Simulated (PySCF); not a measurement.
# IrCl₆ (-3): ligand-field states, part 3 of 3

PySCF 2.14.0. Atoms count from 0. The steps go on from the part before.

### Step 8. Ligand-field states: state-averaged CASSCF (polar angle and twist at [49.1, 0]°) in water

What the job is given:

```
{"job": {"kind": "lf", "basis": {"metal": "x2c-TZVPall", "ligand": "x2c-SVPall"}, "nevpt": true, "solvent": "water", "reuse": true}, "charge": -3, "metal": "Ir", "open_shell": "d6"}
Ir     0.000000     0.000000     0.000000
Cl     1.806490     0.000000     1.564831
Cl    -0.903245     1.564466     1.564831
Cl    -0.903245    -1.564466     1.564831
Cl     1.806490     0.000000    -1.564831
Cl    -0.903245     1.564466    -1.564831
Cl    -0.903245    -1.564466    -1.564831
```

Level: state-averaged CASSCF of the metal d shell, SC-NEVPT2 on the averaged canonical orbitals, state-interaction spin-orbit coupling.

What it wrote:

```text
basis functions 189, electrons 182, active (6e, 5o)
start from the orbitals of the previous structure
stage 1: DIIS on the effective Fock matrix, level shift 0.30
cycle   1  E = -20589.9246121445  dE = -2.059e+04  max|g| = 3.480e+01
cycle   2  E = -20591.3549458862  dE = -1.430e+00  max|g| = 3.377e-01
cycle   3  E = -20591.4663868721  dE = -1.114e-01  max|g| = 9.231e-02
cycle   4  E = -20591.4835100645  dE = -1.712e-02  max|g| = 3.530e-02
cycle   5  E = -20591.4865664766  dE = -3.056e-03  max|g| = 1.857e-02
cycle   6  E = -20591.4871726154  dE = -6.061e-04  max|g| = 9.699e-03
cycle   7  E = -20591.4873202772  dE = -1.477e-04  max|g| = 4.841e-03
cycle   8  E = -20591.4873769471  dE = -5.667e-05  max|g| = 2.516e-03
cycle   9  E = -20591.4873869262  dE = -9.979e-06  max|g| = 1.202e-03
cycle  10  E = -20591.4873907193  dE = -3.793e-06  max|g| = 5.791e-04
...
cycle  29  E = -20591.4873924532  dE =  1.458e-07  max|g| = 3.647e-04
cycle  30  E = -20591.4873922285  dE =  2.247e-07  max|g| = 4.226e-04
cycle  31  E = -20591.4873918804  dE =  3.481e-07  max|g| = 4.881e-04
cycle  32  E = -20591.4873913880  dE =  4.924e-07  max|g| = 5.658e-04
cycle  33  E = -20591.4873906659  dE =  7.221e-07  max|g| = 6.779e-04
cycle  34  E = -20591.4873895578  dE =  1.108e-06  max|g| = 8.282e-04
cycle  35  E = -20591.4873878835  dE =  1.674e-06  max|g| = 1.013e-03
stage 2: quasi-Newton rotations from the point of smallest gradient
cycle  37  E = -20591.4873929615  dE = -9.230e-08  max|g| = 4.996e-05
cycle  38  E = -20591.4873929685  dE = -6.999e-09  max|g| = 1.977e-05
cycle  39  E = -20591.4873929686  dE = -9.095e-11  max|g| = 9.216e-06
converged average energy = -20591.4873929686

 mult deg   label        CASSCF/cm-1   NEVPT2/cm-1
   1   1   1A1'                0.0           0.0
   3   2   3E''             4030.7        8024.6
   3   1   3A2''            3826.4        8201.7
   3   1   3A1''            4215.3        8437.4
   1   1   1A1''            9222.9       12382.0
   1   1   1A2''           10111.4       12962.7
   5   1   5A1'             4099.6       13104.5
   1   2   1E''            12089.7       16111.8
   5   2   5E'              7639.6       18534.5
   3   2   3E''            16354.3       21071.3
   3   2   3E'             17367.7       25190.8
   3   2   3E'             18230.6       25532.1
   3   1   3A2'            18459.4       25644.3
   3   1   3A1'            20351.4       26906.3
   1   2   1E''            24068.7       27222.6
   3   1   3A2'            19542.3       27846.4
   1   1   1A1'            22343.1       29238.4
   1   1   1A2'            22430.7       29315.0
   3   2   3E'             20570.6       29589.0
   3   2   3E'             21489.3       29804.0
   1   1   1A1'            26211.2       31235.2
   1   2   1E'             25053.2       31739.8
   3   1   3A1'            25368.3       32268.1
   1   2   1E'             26067.1       33169.2
   1   2   1E'             25554.1       33230.4
   3   2   3E'             26323.5       34048.8
   5   2   5E''            22104.7       35098.7
   1   2   1E'             30477.0       36455.1
   1   1   1A1'            29865.3       37125.2
   3   2   3E'             32340.6       38611.6
   3   1   3A2'            34428.1       38800.4
   1   1   1A2'            36010.6       41870.4
   1   1   1A1'            39437.9       43704.5
   1   2   1E'             39523.1       44640.2
   1   2   1E'             40288.9       44974.0
   3   2   3E''            35290.4       46803.8
   3   1   3A1''           36446.9       46827.4
   3   2   3E''            35776.8       46937.9
   3   1   3A2''           36891.0       47472.0
   3   2   3E''            37841.0       47946.6
   3   1   3A2'            42639.3       49273.6
   3   2   3E''            39219.5       49315.8
   3   1   3A2''           38825.8       49972.2
   3   1   3A1''           39508.1       50885.6
   1   2   1E''            40985.5       52204.4
   1   1   1A1''           45744.8       53019.7
   1   1   1A2''           42305.9       53438.2
   1   1   1A1''           42629.5       53647.2
   1   1   1A2''           46771.4       53670.6
   1   2   1E''            44317.4       53795.5
   3   2   3E''            48376.1       55822.1
   1   2   1E''            48955.4       58673.3
   1   2   1E'             56596.4       59374.3
   3   1   3A2''           52777.0       59888.0
   1   2   1E''            53680.3       59963.6
   3   1   3A1''           52926.6       60008.4
   3   2   3E''            55583.4       62741.6
   1   1   1A1'            58391.3       65272.9
   1   1   1A1''           61284.9       68412.0
   1   1   1A2''           62158.3       69015.7

spin-orbit levels / cm-1
      0.00  x1  1A1' 0.77 3E'' 0.16 3E'' 0.05
   4784.47  x1  3E'' 0.86 5A1' 0.08
   4784.50  x1  3E'' 0.86 5A1' 0.08
   6466.46  x1  3A2'' 0.59 1A1'' 0.28 5E' 0.04
   6786.64  x1  3A1'' 0.60 1A2'' 0.27 5E' 0.05
   7748.07  x1  3A2'' 0.43 3A1'' 0.39 5E' 0.13
   7748.13  x1  3A2'' 0.43 3A1'' 0.39 5E' 0.13
   8850.31  x1  3E'' 0.78 5A1' 0.07 5E' 0.06
   8850.34  x1  3E'' 0.78 5A1' 0.07 5E' 0.06
  12312.58  x1  3A1'' 0.48 3A2'' 0.45 5E' 0.03
  12312.60  x1  3A1'' 0.48 3A2'' 0.45 5E' 0.03
  13264.57  x1  5A1' 0.75 3A2' 0.07 3E'' 0.07
  13585.62  x1  3E'' 0.78 5E' 0.17 3E'' 0.04
  14508.23  x2  5A1' 0.78 3A2' 0.12 3E'' 0.04
  14749.12  x1  3E'' 0.49 1A1' 0.16 5E' 0.14
  16899.76  x2  5A1' 0.89 3E'' 0.07
  17214.61  x1  1A1'' 0.57 3A2'' 0.24 5E' 0.10
  17644.68  x1  1A2'' 0.58 3A1'' 0.22 5E' 0.12
  18094.07  x1  1E'' 0.81 3A2' 0.06 3E'' 0.05
  18094.17  x1  1E'' 0.81 3A2' 0.06 3E'' 0.05
  19653.34  x2  5E' 0.84 3A1'' 0.06 3A2'' 0.06
  19930.90  x1  5E' 0.75 3A2'' 0.13 3E' 0.03
  19990.15  x1  5E' 0.73 3A1'' 0.14 3E' 0.04
  20961.82  x1  5E' 0.77 3E' 0.04 3E' 0.03
  20961.90  x1  5E' 0.77 3E' 0.04 3E' 0.03
  22145.43  x1  3E'' 0.51 5E' 0.37
  22145.53  x1  3E'' 0.51 5E' 0.37
  22192.31  x1  3E'' 0.79 3E'' 0.08 5E' 0.05
  22260.77  x1  3E'' 0.77 3E'' 0.09 5E' 0.06
  23992.16  x1  5E' 0.45 3E'' 0.29 3E' 0.06
```

Run time: 49 s. Hardware: 1 thread of Arm Neoverse V2, shared host; peak memory 0.6 GiB.

Warnings kept with the result: strongly covalent, metal-shell active space is small for this complex.

In short:

```csv
quantity,value
spin-orbit constant ζ,3422 cm⁻¹
```

Powder susceptibility:

```csv
T (K),χT (cm³ K/mol),μ(eff)
2,0.000,0.04
20,0.002,0.14
100,0.012,0.31
300,0.035,0.53
```

### Step 9. The runs side by side

From the NEVPT2 states (cm⁻¹; the spread is that of the fitted one-electron ligand-field levels):

```csv
step,setting,ground state,next state,orbital spread,Racah B,ζ,"μ(eff), 300 K"
2,as given,1A1g,3T1g at 20705,25465,617,3587,0.42
3,"polar angle and twist at [50, 60]",1A1g,3A2g at 20839,25904,623,3580,0.42
4,"polar angle and twist at [59, 60]",1A1g,3Eg at 20769,26045,625,3582,0.42
5,"polar angle and twist at [54.7356, 45]",1A1,3A2 at 19408,24847,611,3563,0.43
6,"polar angle and twist at [52, 30]",1A1,3A2 at 15733,23051,602,3504,0.47
7,"polar angle and twist at [50, 15]",1A1,3A2 at 10960,21543,568,3446,0.53
8,"polar angle and twist at [49.1, 0]",1A1',3E'' at 8025,21475,509,3422,0.53
```

### Step 10. Summary of results

The summary covers parts 1 to 3.

| quantity | value |
| --- | --- |
| spin-orbit constant ζ (step 2, state-averaged CASSCF in water) | 3587 cm⁻¹ |
| ground multiplicity, μ(eff) at 300 K (step 2, 6 donors at 2.39 Å) | 1, 0.42 μB |
| ground multiplicity, μ(eff) at 300 K (step 3, 6 donors at 2.39 Å) | 1, 0.42 μB |
| ground multiplicity, μ(eff) at 300 K (step 4, 6 donors at 2.39 Å) | 1, 0.42 μB |
| ground multiplicity, μ(eff) at 300 K (step 5, 6 donors at 2.39 Å) | 1, 0.43 μB |
| ground multiplicity, μ(eff) at 300 K (step 6, 6 donors at 2.39 Å) | 1, 0.47 μB |
| ground multiplicity, μ(eff) at 300 K (step 7, 6 donors at 2.39 Å) | 1, 0.53 μB |
| ground multiplicity, μ(eff) at 300 K (step 8, 6 donors at 2.39 Å) | 1, 0.53 μB |

In step 2, χT goes from 0.00 at 2 K to 0.02 cm³ K/mol at 300 K: the ground level is non-magnetic, and only a small temperature-independent term remains. The spread of the ligand-field levels runs from 21475 cm⁻¹ (polar angle and twist at [49.1, 0]) to 26045 cm⁻¹ (polar angle and twist at [59, 60]); μ(eff) at 300 K: 0.42 to 0.53 μB. The bonding is strongly covalent, and an active space of the metal's shell alone is small for it, so these values are rough.
